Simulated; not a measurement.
# Monolayer GaPH2 (chair type, a generated structure): simulated STM

The task: relax monolayer GaPH2 (chair type, a generated structure) and compute the vacuum tail of its states by energy, as an STM tip samples it.

Computed with an electronic-structure code (DFT PBE+D3(BJ), scalar-relativistic, plane waves, PAW, unless a step's input says otherwise).

## 1. The structure to begin with

Symmetry: P3m1, No. 156, trigonal system. Conventional cell: a = 3.740 Å, b = 3.740 Å, c = 20.673 Å, α = 90.00°, β = 90.00°, γ = 120.00°. Ga (site symmetry 3m) has 1 H at 1.53 Å as nearest neighbours. P (site symmetry 3m) has 1 H at 1.38 Å as nearest neighbours. Around H (site symmetry 3m) lie 1 Ga at 1.53 Å. H (site symmetry 3m) is surrounded by 1 P at 1.38 Å.

Coordinates:

```cif
data_structure
_symmetry_space_group_name_H-M 'P3m1'
_symmetry_Int_Tables_number 156
_cell_length_a 3.7396
_cell_length_b 3.7396
_cell_length_c 20.6733
_cell_angle_alpha 90.000
_cell_angle_beta 90.000
_cell_angle_gamma 120.000
_cell_volume 250.37
loop_
_atom_site_label
_atom_site_type_symbol
_atom_site_symmetry_multiplicity
_atom_site_Wyckoff_symbol
_atom_site_fract_x
_atom_site_fract_y
_atom_site_fract_z
_atom_site_occupancy
Ga1 Ga 1 b 0.33333 0.66667 0.51483 1
P1 P 1 c 0.66667 0.33333 0.47791 1
H1 H 1 b 0.33333 0.66667 0.58884 1
H2 H 1 c 0.66667 0.33333 0.41116 1
```

Free-standing sheet.

## 2. Relaxing the sheet and its cell in the plane

input.yaml

```yaml
crystal:
  lattice:
    - [3.73957, 0.0, 0.0]
    - [-1.869785, 3.23856262, 0.0]
    - [0.0, 0.0, 20.6733335082]
  atoms:
    - { symbol: Ga, position: [0.33333333, 0.66666667, 0.5148339218] }
    - { symbol: P, position: [0.66666667, 0.33333333, 0.4779103515] }
    - { symbol: H, position: [0.33333333, 0.66666667, 0.5888423124] }
    - { symbol: H, position: [0.66666667, 0.33333333, 0.4111576876] }
basis:
  ecutwfc: 600.0
  fft_grid_basis: typed
kpoints:
  mp_grid: { grid: [12, 12, 1] }
hamiltonian:
  xc: pbe
  dispersion: d3bj
scf:
  occupations: { method: gaussian, width: 0.05 }
output:
  forces: true
  eigenvalues: true
  stress: true
efield:
  axis: 3
  dipole_correction: true
  ramp_width: 0.04
relax:
  adjacent_minimum: "off"
  f_tol: 0.02
  max_steps: 60
  cell: { fix: [c, alpha, beta], stress_tol: 0.05 }
```

On the command line:

```sh
$ dft run input.yaml --threads 1 --pin off --max-ram 2211MiB --backend cpu --events-out ev --progress --plain --runs-dir out
```

What it wrote:

```text
Warning: RAYON_NUM_THREADS=1 ignored (pool sized by the plan → 1); use --threads N
Engine: dft, x86_64-unknown-linux-gnu
Pseudopotentials: kind: paw
Pseudopotential: Ga, paw, valence charge 13, recommended cutoff 420 eV (normal), Ga.paw
Pseudopotential: P, paw, valence charge 5, recommended cutoff 420 eV (normal), P.paw
Pseudopotential: H, paw, valence charge 1, recommended cutoff 420 eV (normal), H.paw
Functional definition: PBE
  parameter kappa = 0.804
  parameter beta = 0.06672455060314922
  exchange = pbe_x(kappa = kappa, mu = beta*pi^2/3)
  correlation = pbe_c(beta = beta)
Crystal: 4 atoms, lattice volume = 250.371 Å³
Basis set: ecut = 600 eV, 8405 PW (Γ), exchange–correlation on 60×60×360 points (8 copies of the dense FFT grid, shifted against one another)
Bands: 14, of which v1, the nominal top of the filled ones, is band 10 counted from 1 (9 counted from 0)
Symmetry: 6 space group operations
Space group: P3m1 (ITA 156), of the structure as read, at distance tolerance 6.3e-5 Å
k-points: 19 of 144 (time reversal used)
Non-local potential: Ga, projectors of the file, l = 0: 2, l = 1: 2, l = 2: 3, l = 3: 1
Non-local potential: P, projectors of the file, l = 0: 2, l = 1: 2, l = 2: 2
Non-local potential: H, projectors of the file, l = 0: 2, l = 1: 1
PAW form: soft (Blöchl's): semilocal exchange-correlation on the pseudo side does not see the compensation charge
PAW one-centre angular grid: Ga, 590 points (default); XC on 64 Gauss nodes
PAW one-centre angular grid: P, 110 points (default); XC on 64 Gauss nodes
PAW one-centre angular grid: H, 110 points (default); XC on 64 Gauss nodes
Initial density: superposition of atomic densities (neutral atoms: chi_scale 0, normalization atom), corrected by the library's trained network
Initial wavefunctions: pseudopotential atomic-orbital guess
Functional: x = pbe(κ = 0.804, μ = 0.2195149727645171), c = pbe(β = 0.06672455060314922)
SCF iter   1: F=—  HF=-4571.094341 eV  |F-HF|=—  |Δ(HF+E_count)|=         —  Δρ=1.32e-3  dr2=9.33e-3  ethr=1.77e-3  p=-0.136 e·Å  D=-9.83e-2 V/Å  ΔV_dip=2.03 eV  dr2_dipole=1.05e-3  V_vac-E_F(+/−)=5.03/2.99 eV  ⟨swp⟩=8.6  Hψ=2184  notcnv=0
efield: sawtooth ramp at fractional position 0.9800 (placed from the atoms, in the widest stretch of the axis that holds none; the zero of the levels goes with the place), width 0.0400; the density the first Hamiltonian is built on has a dipole p = -0.136 e·Å; the dipole correction subtracts the counter field D = -9.83e-2 V/Å, which shifts the + side's vacuum level by +2.03 eV against the − side's; the planar-averaged density in the ramp window peaks in size at 2.7e-6 e/Å³
preconditioner: auto → none  [insulator: Δε(μ)=2.855 eV  Ē_g=14.223 eV  σ=0.050 eV  W_gap=1.00  n_scr=10 (ndim 8)  ℏωp=10.5 eV  f_vac=0.725  D(μ)=0.00/eV (n_scr^D=0)  ε∞_Penn≈1.5]
SCF iter   2: F=—  HF=-4571.093924 eV  |F-HF|=—  |Δ(HF+E_count)|=   4.17e-4  Δρ=9.06e-4  dr2=7.08e-3  ethr=4.66e-5  p=-0.109 e·Å  D=-7.88e-2 V/Å  ΔV_dip=1.63 eV  dr2_dipole=1.18e-3  V_vac-E_F(+/−)=4.71/3.08 eV  ⟨swp⟩=3.1  Hψ=717  notcnv=0
SCF iter   3: F=—  HF=-4571.092667 eV  |F-HF|=—  |Δ(HF+E_count)|=   1.26e-3  Δρ=4.80e-4  dr2=9.66e-4  ethr=3.54e-5  p=-0.125 e·Å  D=-9.02e-2 V/Å  ΔV_dip=1.86 eV  dr2_dipole=1.42e-4  V_vac-E_F(+/−)=4.83/2.96 eV  ⟨swp⟩=2.3  Hψ=423  notcnv=0
SCF iter   4: F=—  HF=-4571.093224 eV  |F-HF|=—  |Δ(HF+E_count)|=   5.56e-4  Δρ=1.88e-4  dr2=1.29e-4  ethr=4.83e-6  p=-0.119 e·Å  D=-8.61e-2 V/Å  ΔV_dip=1.78 eV  dr2_dipole=5.71e-6  V_vac-E_F(+/−)=4.74/2.96 eV  ⟨swp⟩=2.3  Hψ=538  notcnv=0
SCF iter   5: F=—  HF=-4571.093367 eV  |F-HF|=—  |Δ(HF+E_count)|=   1.44e-4  Δρ=8.11e-5  dr2=1.70e-5  ethr=6.44e-7  p=-0.119 e·Å  D=-8.62e-2 V/Å  ΔV_dip=1.78 eV  dr2_dipole=6.29e-7  V_vac-E_F(+/−)=4.72/2.94 eV  ⟨swp⟩=2.1  Hψ=498  notcnv=0
SCF iter   6: F=—  HF=-4571.093474 eV  |F-HF|=—  |Δ(HF+E_count)|=   1.06e-4  Δρ=1.80e-5  dr2=6.61e-7  ethr=8.50e-8  p=-0.120 e·Å  D=-8.64e-2 V/Å  ΔV_dip=1.79 eV  dr2_dipole=4.87e-9  V_vac-E_F(+/−)=4.71/2.93 eV  ⟨swp⟩=2.1  Hψ=511  notcnv=0
iter 7 did not close the SCF: its close was put off until two iterations running show no level that it waits for move by more than its bar (scf_convergence_deferred on its scf_iter line)
SCF iter   7: F=-4571.093479 eV  HF=-4571.093479 eV  |F-HF|=8.97e-8  |Δ(HF+E_count)|=   5.45e-6  Δρ=3.67e-6  dr2=3.71e-8  ethr=5.00e-10  p=-0.119 e·Å  D=-8.63e-2 V/Å  ΔV_dip=1.78 eV  dr2_dipole=4.52e-10  V_vac-E_F(+/−)=4.71/2.93 eV  ⟨swp⟩=12.1  Hψ=1701  notcnv=0
iter 8 did not close the SCF: its close was put off until two iterations running show no level that it waits for move by more than its bar (scf_convergence_deferred on its scf_iter line)
SCF iter   8: F=-4571.093479 eV  HF=-4571.093479 eV  |F-HF|=2.21e-8  |Δ(HF+E_count)|=   8.38e-8  Δρ=8.14e-7  dr2=1.57e-9  ethr=1.85e-10  p=-0.119 e·Å  D=-8.63e-2 V/Å  ΔV_dip=1.78 eV  dr2_dipole=4.90e-12  V_vac-E_F(+/−)=4.71/2.93 eV  ⟨swp⟩=4.8  Hψ=1242  notcnv=0
SCF iter   9: F=-4571.093479 eV  HF=-4571.093479 eV  |F-HF|=4.75e-10  |Δ(HF+E_count)|=   2.23e-8  Δρ=2.27e-7  dr2=2.26e-10  ethr=7.83e-12  p=-0.119 e·Å  D=-8.63e-2 V/Å  ΔV_dip=1.78 eV  dr2_dipole=4.82e-13  V_vac-E_F(+/−)=4.71/2.93 eV  ⟨swp⟩=2.8  Hψ=973  notcnv=0
SCF 1 converged in 9 iterations: F = -4571.093479 eV  dr2 = 2.26e-10
relax step   1: F+E_penalty+E_count = -4571.09347940 eV  Δ(F+E_penalty+E_count) = +0.000e0 eV  max|allowed force component| = 9.251e-1 eV/Å  Δτ_max = 0.0000 Å  P = +1.554 GPa  Ω = 250.371 Å³  fix = [c, alpha, beta]  reactions: c +1.515 GPa  (9 SCF iters, dr2 threshold 1.00e-7 eV, accepted)
Crystal: 4 atoms, lattice volume = 258.802 Å³
Basis set: ecut = 600 eV, 8621 PW (Γ), exchange–correlation on 60×60×360 points (8 copies of the dense FFT grid, shifted against one another)
Initial density: handed on by an earlier stage of this run
Initial wavefunctions: those handed on with the density
iter 1 solved again at ethr=7.77e-5 eV; its pass at ethr=3.10e-3 eV (dr2=1.55e-2 eV) is discarded
SCF iter   1: F=—  HF=-4571.188888 eV  |F-HF|=—  |Δ(HF+E_count)|=         —  Δρ=2.53e-3  dr2=1.57e-2  ethr=7.77e-5  p=-0.123 e·Å  D=-8.63e-2 V/Å  ΔV_dip=1.78 eV  dr2_dipole=2.95e-4  V_vac-E_F(+/−)=4.68/2.90 eV  ⟨swp⟩=2.1  Hψ=2123  notcnv=0
efield: sawtooth ramp at fractional position 0.9800 (handed on by an earlier solve), width 0.0400; the density the first Hamiltonian is built on has a dipole p = -0.123 e·Å; the dipole correction subtracts the counter field D = -8.63e-2 V/Å, which shifts the + side's vacuum level by +1.78 eV against the − side's; the planar-averaged density in the ramp window peaks in size at 3.8e-7 e/Å³
preconditioner: auto → none  [insulator: Δε(μ)=2.683 eV  Ē_g=14.016 eV  σ=0.050 eV  W_gap=1.00  n_scr=10 (ndim 8)  ℏωp=10.3 eV  f_vac=0.728  D(μ)=0.00/eV (n_scr^D=0)  ε∞_Penn≈1.5]
SCF iter   2: F=—  HF=-4571.184937 eV  |F-HF|=—  |Δ(HF+E_count)|=   3.95e-3  Δρ=1.01e-3  dr2=3.28e-3  ethr=7.77e-5  p=-0.109 e·Å  D=-7.62e-2 V/Å  ΔV_dip=1.57 eV  dr2_dipole=3.86e-4  V_vac-E_F(+/−)=4.70/3.13 eV  ⟨swp⟩=2.4  Hψ=438  notcnv=0
SCF iter   3: F=—  HF=-4571.185262 eV  |F-HF|=—  |Δ(HF+E_count)|=   3.25e-4  Δρ=6.33e-4  dr2=4.30e-3  ethr=1.64e-5  p=-0.126 e·Å  D=-8.80e-2 V/Å  ΔV_dip=1.82 eV  dr2_dipole=8.31e-4  V_vac-E_F(+/−)=4.84/3.02 eV  ⟨swp⟩=2.3  Hψ=444  notcnv=0
SCF iter   4: F=—  HF=-4571.184336 eV  |F-HF|=—  |Δ(HF+E_count)|=   9.26e-4  Δρ=2.20e-4  dr2=8.82e-5  ethr=1.64e-5  p=-0.115 e·Å  D=-8.03e-2 V/Å  ΔV_dip=1.66 eV  dr2_dipole=7.93e-6  V_vac-E_F(+/−)=4.75/3.09 eV  ⟨swp⟩=2.1  Hψ=383  notcnv=0
SCF iter   5: F=—  HF=-4571.184371 eV  |F-HF|=—  |Δ(HF+E_count)|=   3.53e-5  Δρ=6.24e-5  dr2=5.26e-6  ethr=4.41e-7  p=-0.116 e·Å  D=-8.10e-2 V/Å  ΔV_dip=1.67 eV  dr2_dipole=1.79e-9  V_vac-E_F(+/−)=4.76/3.08 eV  ⟨swp⟩=2.5  Hψ=424  notcnv=0
SCF iter   6: F=-4571.184374 eV  HF=-4571.184374 eV  |F-HF|=2.16e-7  |Δ(HF+E_count)|=   3.09e-6  Δρ=1.35e-5  dr2=3.83e-7  ethr=2.00e-9  p=-0.116 e·Å  D=-8.11e-2 V/Å  ΔV_dip=1.68 eV  dr2_dipole=1.15e-10  V_vac-E_F(+/−)=4.76/3.08 eV  ⟨swp⟩=7.0  Hψ=1734  notcnv=0
SCF 2 converged in 6 iterations: F = -4571.184374 eV  dr2 = 3.83e-7
relax step   2: F+E_penalty+E_count = -4571.18437425 eV  Δ(F+E_penalty+E_count) = -9.089e-2 eV  max|allowed force component| = 3.421e-1 eV/Å  Δτ_max = 0.0376 Å  P = +0.626 GPa  Ω = 258.802 Å³  energy of the carried Pulay correction = -3.523e-5 eV  fix = [c, alpha, beta]  reactions: c +0.470 GPa  (6 SCF iters, dr2 threshold 4.00e-7 eV, accepted)
Crystal: 4 atoms, lattice volume = 267.748 Å³
Basis set: ecut = 600 eV, 8993 PW (Γ), exchange–correlation on 60×60×360 points (8 copies of the dense FFT grid, shifted against one another)
iter 1 solved again at ethr=2.74e-5 eV; its pass at ethr=3.10e-3 eV (dr2=5.48e-3 eV) is discarded
SCF iter   1: F=—  HF=-4571.209771 eV  |F-HF|=—  |Δ(HF+E_count)|=         —  Δρ=1.21e-3  dr2=5.54e-3  ethr=2.74e-5  p=-0.120 e·Å  D=-8.11e-2 V/Å  ΔV_dip=1.68 eV  dr2_dipole=2.87e-5  V_vac-E_F(+/−)=4.83/3.16 eV  ⟨swp⟩=2.0  Hψ=2318  notcnv=0
efield: sawtooth ramp at fractional position 0.9800 (handed on by an earlier solve), width 0.0400; the density the first Hamiltonian is built on has a dipole p = -0.120 e·Å; the dipole correction subtracts the counter field D = -8.11e-2 V/Å, which shifts the + side's vacuum level by +1.68 eV against the − side's; the planar-averaged density in the ramp window peaks in size at 4.3e-7 e/Å³
preconditioner: auto → none  [insulator: Δε(μ)=2.498 eV  Ē_g=13.956 eV  σ=0.050 eV  W_gap=1.00  n_scr=10 (ndim 8)  ℏωp=10.1 eV  f_vac=0.730  D(μ)=0.00/eV (n_scr^D=0)  ε∞_Penn≈1.5]
SCF iter   2: F=—  HF=-4571.208211 eV  |F-HF|=—  |Δ(HF+E_count)|=   1.56e-3  Δρ=5.23e-4  dr2=6.40e-4  ethr=2.74e-5  p=-0.115 e·Å  D=-7.79e-2 V/Å  ΔV_dip=1.61 eV  dr2_dipole=2.28e-6  V_vac-E_F(+/−)=4.92/3.31 eV  ⟨swp⟩=2.0  Hψ=387  notcnv=0
SCF iter   3: F=—  HF=-4571.208198 eV  |F-HF|=—  |Δ(HF+E_count)|=   1.30e-5  Δρ=1.51e-4  dr2=1.56e-4  ethr=3.20e-6  p=-0.117 e·Å  D=-7.92e-2 V/Å  ΔV_dip=1.64 eV  dr2_dipole=2.23e-5  V_vac-E_F(+/−)=4.95/3.31 eV  ⟨swp⟩=2.0  Hψ=359  notcnv=0
SCF iter   4: F=—  HF=-4571.208239 eV  |F-HF|=—  |Δ(HF+E_count)|=   4.11e-5  Δρ=1.07e-4  dr2=1.53e-4  ethr=7.81e-7  p=-0.114 e·Å  D=-7.67e-2 V/Å  ΔV_dip=1.59 eV  dr2_dipole=3.05e-5  V_vac-E_F(+/−)=4.93/3.34 eV  ⟨swp⟩=2.1  Hψ=335  notcnv=0
SCF iter   5: F=—  HF=-4571.208207 eV  |F-HF|=—  |Δ(HF+E_count)|=   3.23e-5  Δρ=3.06e-5  dr2=1.95e-6  ethr=7.64e-7  p=-0.116 e·Å  D=-7.82e-2 V/Å  ΔV_dip=1.62 eV  dr2_dipole=1.41e-7  V_vac-E_F(+/−)=4.95/3.33 eV  ⟨swp⟩=1.7  Hψ=298  notcnv=0
SCF iter   6: F=-4571.208208 eV  HF=-4571.208208 eV  |F-HF|=7.15e-8  |Δ(HF+E_count)|=   1.28e-6  Δρ=7.32e-6  dr2=8.51e-8  ethr=2.00e-9  p=-0.115 e·Å  D=-7.81e-2 V/Å  ΔV_dip=1.61 eV  dr2_dipole=5.92e-11  V_vac-E_F(+/−)=4.94/3.33 eV  ⟨swp⟩=8.9  Hψ=1734  notcnv=0
SCF 3 converged in 6 iterations: F = -4571.208208 eV  dr2 = 8.51e-8
relax step   3: F+E_penalty+E_count = -4571.20820847 eV  Δ(F+E_penalty+E_count) = -2.383e-2 eV  max|allowed force component| = 4.461e-2 eV/Å  Δτ_max = 0.0084 Å  P = +0.081 GPa  Ω = 267.748 Å³  energy of the carried Pulay correction = -7.137e-5 eV  fix = [c, alpha, beta]  reactions: c +0.035 GPa  (6 SCF iters, dr2 threshold 4.00e-7 eV, accepted)
[... 12 lines left out ...]
relax step   4: F+E_penalty+E_count = -4571.20873607 eV  Δ(F+E_penalty+E_count) = -5.276e-4 eV  max|allowed force component| = 7.578e-3 eV/Å  Δτ_max = 0.0026 Å  P = +0.002 GPa  Ω = 269.034 Å³  energy of the carried Pulay correction = -7.646e-5 eV  fix = [c, alpha, beta]  reactions: c -0.006 GPa  (6 SCF iters, dr2 threshold 1.24e-7 eV, accepted)
Basis set: ecut = 600 eV, 9041 PW (Γ), exchange–correlation on 64×64×360 points (8 copies of the dense FFT grid, shifted against one another)
Initial wavefunctions: pseudopotential atomic-orbital guess (no wavefunctions were taken with the density)
iter 1 solved again at ethr=2.04e-6 eV; its pass at ethr=3.10e-3 eV (dr2=4.08e-4 eV) is discarded
SCF iter   1: F=—  HF=-4571.208560 eV  |F-HF|=—  |Δ(HF+E_count)|=         —  Δρ=2.83e-5  dr2=5.51e-8  ethr=2.04e-6  p=-0.115 e·Å  D=-7.72e-2 V/Å  ΔV_dip=1.60 eV  dr2_dipole=8.19e-10  V_vac-E_F(+/−)=4.95/3.35 eV  ⟨swp⟩=3.3  Hψ=2626  notcnv=0
efield: sawtooth ramp at fractional position 0.9800 (handed on by an earlier solve), width 0.0400; the density the first Hamiltonian is built on has a dipole p = -0.115 e·Å; the dipole correction subtracts the counter field D = -7.72e-2 V/Å, which shifts the + side's vacuum level by +1.60 eV against the − side's; the planar-averaged density in the ramp window peaks in size at 4.4e-7 e/Å³
eigensolver tolerance schedule: the retry pair's looser diagonalisation over-reported the residual by 7410.94 of it (diagonalisation noise at an unbounded share of the residual, at the tolerance the schedule requests for it); recorded, not acted on — ethr = c·dr2/N_el stays at c = 1.0e-1
preconditioner: auto → none  [insulator: Δε(μ)=2.497 eV  Ē_g=13.972 eV  σ=0.050 eV  W_gap=1.00  n_scr=10 (ndim 8)  ℏωp=10.1 eV  f_vac=0.727  D(μ)=0.00/eV (n_scr^D=0)  ε∞_Penn≈1.5]
SCF iter   2: F=—  HF=-4571.208743 eV  |F-HF|=—  |Δ(HF+E_count)|=   1.83e-4  Δρ=1.43e-5  dr2=2.82e-8  ethr=2.75e-10  p=-0.115 e·Å  D=-7.72e-2 V/Å  ΔV_dip=1.60 eV  dr2_dipole=2.03e-9  V_vac-E_F(+/−)=4.95/3.35 eV  ⟨swp⟩=3.6  Hψ=618  notcnv=0
SCF iter   3: F=—  HF=-4571.208797 eV  |F-HF|=—  |Δ(HF+E_count)|=   5.39e-5  Δρ=6.42e-6  dr2=3.35e-8  ethr=1.41e-10  p=-0.115 e·Å  D=-7.72e-2 V/Å  ΔV_dip=1.60 eV  dr2_dipole=6.02e-9  V_vac-E_F(+/−)=4.95/3.35 eV  ⟨swp⟩=3.2  Hψ=548  notcnv=0
SCF iter   4: F=—  HF=-4571.208814 eV  |F-HF|=—  |Δ(HF+E_count)|=   1.72e-5  Δρ=1.30e-6  dr2=1.07e-9  ethr=1.41e-10  p=-0.115 e·Å  D=-7.72e-2 V/Å  ΔV_dip=1.60 eV  dr2_dipole=1.29e-10  V_vac-E_F(+/−)=4.95/3.35 eV  ⟨swp⟩=2.1  Hψ=336  notcnv=0
SCF iter   5: F=—  HF=-4571.208815 eV  |F-HF|=—  |Δ(HF+E_count)|=   1.14e-6  Δρ=4.96e-7  dr2=6.82e-11  ethr=5.36e-12  p=-0.115 e·Å  D=-7.72e-2 V/Å  ΔV_dip=1.60 eV  dr2_dipole=4.45e-12  V_vac-E_F(+/−)=4.95/3.35 eV  ⟨swp⟩=2.2  Hψ=459  notcnv=0
SCF iter   6: F=-4571.208816 eV  HF=-4571.208816 eV  |F-HF|=5.92e-10  |Δ(HF+E_count)|=   3.61e-7  Δρ=6.34e-8  dr2=1.03e-11  ethr=1.00e-12  p=-0.115 e·Å  D=-7.72e-2 V/Å  ΔV_dip=1.60 eV  dr2_dipole=7.36e-14  V_vac-E_F(+/−)=4.95/3.35 eV  ⟨swp⟩=8.9  Hψ=1469  notcnv=0
SCF 5 converged in 6 iterations: F = -4571.208816 eV  dr2 = 1.03e-11
relax step   5: F+E_penalty+E_count = -4571.20881575 eV  Δ(F+E_penalty+E_count) = -7.968e-5 eV  max|allowed force component| = 7.495e-3 eV/Å  Δτ_max = 0.0000 Å  P = +0.003 GPa  Ω = 269.034 Å³  fix = [c, alpha, beta]  reactions: c -0.006 GPa  stress off target by 6.95e-3 GPa on what of the cell is left free  SCF on the basis re-selected at this cell (its energy is not comparable with the rows above)  (6 SCF iters)
basis re-selected at this cell: Δ(F+E_penalty+E_count) = -7.968e-5 eV, ΔP = +0.000 GPa vs the last step (what re-selecting the basis moved, of the pressure what is left beyond the Pulay correction that the steps carried, after the strain that the cell walked since its last selection, with what the two solves' SCF thresholds leave and, on support functions, any second-order correction that the steps lacked; it is no measure of the basis error at this ecutwfc). The dense FFT grid was sized anew with the basis: this SCF ran on 32×32×180 points, the steps before it on 30×30×180, so part of this shift can come from that change (see relax.cell in the input reference). This SCF's stress stands 6.95e-3 GPa from its target on what of the cell is left free (relax.cell.stress_tol is 5.00e-2 GPa) and its largest allowed force component is 7.49e-3 eV/Å (relax.f_tol is 2.00e-2 eV/Å): within both
SCF converged after 6 iterations
Free energy (F): -4571.208816 eV
Harris-Foulkes:  -4571.208816 eV  (|F-HF|=5.92e-10)
Internal energy: -4571.208816 eV  (E = F + TS)
E sigma→0 (E₀):  -4571.208816 eV
Fermi energy:    -2.220532 eV
Dipole field:    D = -0.077174 V/Å  (p = -0.114741 e·Å, saw-weighted, corrected)
Work function:   Φ+ = 4.9460 eV   Φ− = 3.3506 eV
Levels:          The Fermi level and band energies are counted from a zero that moves with the ramp; work functions are not
--- Per-component energies (eV) ---
  E_band       = -251.284827
  E_kinetic    = 212.068115
  E_local      = -9443.115035  (includes V_loc(G=0)·N_el)
  E_nonlocal   = 461.655366
  E_hartree    = 4539.304950
  E_xc         = -147.913268
  E_vxc        = -140.976369  (∫ρ·V_xc dr)
  E_paw        = -2559.026420  (= ΣΔE_a)
  E_vpaw       = -419.678298  (= ΣTr[D̂ρ^β])
  E_aug_tail   = -0.000103  (compensation charges beyond the density's cutoff)
  E_efield     = 0.004427  (sawtooth field / dipole correction)
  E_vefield    = 0.151327  (∫n·V_field dr)
  E_ewald      = 2366.172608
  E_disp       = -0.359457  (pairwise vdW)
  E_smearing   = -0.000000  (= −TS)
  E_closure    = 0.000000  (closes the sum)
  Σ components = -4571.208816   (vs F -4571.208816, Δ=0.00e0)
--- Forces (eV/Å), atoms counted from 1 ---
  atom   1  Ga     0.00000000    -0.00000000    -0.00598785
  atom   2  P      0.00000000     0.00000000     0.00749481
  atom   3  H     -0.00000000    -0.00000000    -0.00151654
  atom   4  H      0.00000000    -0.00000000     0.00001030
  max |Σ_I F_I| component: 7.16e-7 eV/Å
--- Stress (GPa, compression-positive) ---
        0.006950       0.000000       0.000000
        0.000000       0.006950      -0.000000
        0.000000      -0.000000      -0.005830
  P = ⅓ Tr σ = 0.0027 GPa (0.027 kbar)
--- Band table (eV; the first three rows and the last of 19) ---
  k-point 0: bands = ["-17.1604", "-17.1495", "-17.1495", "-17.0046", "-17.0046", "-14.7965", "-9.3848", "-5.4691", "-3.4691", "-3.4691", "-0.9726", "0.3057", "1.5442", "1.7571"]
  k-point 1: bands = ["-17.1716", "-17.1464", "-17.1400", "-17.0069", "-17.0048", "-14.7303", "-9.3585", "-5.4852", "-4.0309", "-3.5928", "-0.4637", "0.3563", "1.5753", "1.6428"]
  k-point 2: bands = ["-17.1888", "-17.1382", "-17.1274", "-17.0128", "-17.0055", "-14.5385", "-9.2929", "-5.6612", "-4.9008", "-3.8920", "0.0024", "0.5580", "1.6857", "1.9026"]
  k-point 18: bands = ["-17.2319", "-17.1098", "-17.0981", "-17.0214", "-17.0203", "-13.2350", "-9.4558", "-7.4179", "-6.5150", "-5.1311", "1.2860", "1.4011", "2.0188", "3.3976"]
--- Relaxed structure (4 steps of the walk, 4 accepted, 1 SCFs on fresh bases) ---
  F+E_penalty+E_count = -4571.20881575 eV   max|allowed force component| = 7.495e-3 eV/Å   (the final SCF, on the basis selected at the relaxed cell)
  cell:  # Å, volume = 269.0341 Å³
    - [3.876440524109557, 0.0, 3.803574195367969e-128]
    - [-1.9382202620547786, 3.3570959701383405, -1.2623185510598553e-127]
    - [2.1027165651312784e-127, -6.84399442277304e-127, 20.6733335082]
  atoms:
    - { symbol: Ga, position: [0.3333333333333333, 0.6666666666666666, 0.5155172974136267] }
    - { symbol: P, position: [0.6666666666666666, 0.3333333333333334, 0.4775869094354222] }
    - { symbol: H, position: [0.3333333333333333, 0.6666666666666666, 0.5908118568690752] }
    - { symbol: H, position: [0.6666666666666666, 0.3333333333333334, 0.4088282095818759] }
```

Wall time 97 s (1 thread of AMD EPYC 7R43 (Zen 3), shared host); peak memory 0.62 GiB.

The steps of the relaxation:

| step | energy from step 1 (eV/cell) | largest force component (eV/Å) |
| --- | --- | --- |
| 1 | 0.0000 | 0.9251 |
| 2 | -0.0909 | 0.3421 |
| 3 | -0.1147 | 0.0446 |
| 4 | -0.1153 | 0.0076 |
| 5 | -0.1153 | 0.0075 |

Step 1 is the start. Step 5 repeats the geometry before it on a plane-wave basis chosen anew for that cell, so its energy need not be comparable with the rows above.

|  | before | after | change |
| --- | --- | --- | --- |
| a (Å) | 3.740 | 3.876 | +3.7 % |
| b (Å) | 3.740 | 3.876 | +3.7 % |
| γ (°) | 120.00 | 120.00 | +0.0 % |
| thickness between outer atoms (Å) | 3.673 | 3.762 | +2.4 % |

The cell repeats along c, and a dipole correction in the vacuum removes the field between the copies.

This gives gap on the mesh 2.50 eV; dipole along +c -0.115 e·Å per cell.

## 3. The cell for the images

Clean surface before relaxation. Its planes from the bottom up:

```csv
plane,atoms per cell,height over the lowest (Å)
1,H,0.00
2,P,1.42
3,Ga,2.21
4,H,3.76
```

(Continued in part 2 of 3.)
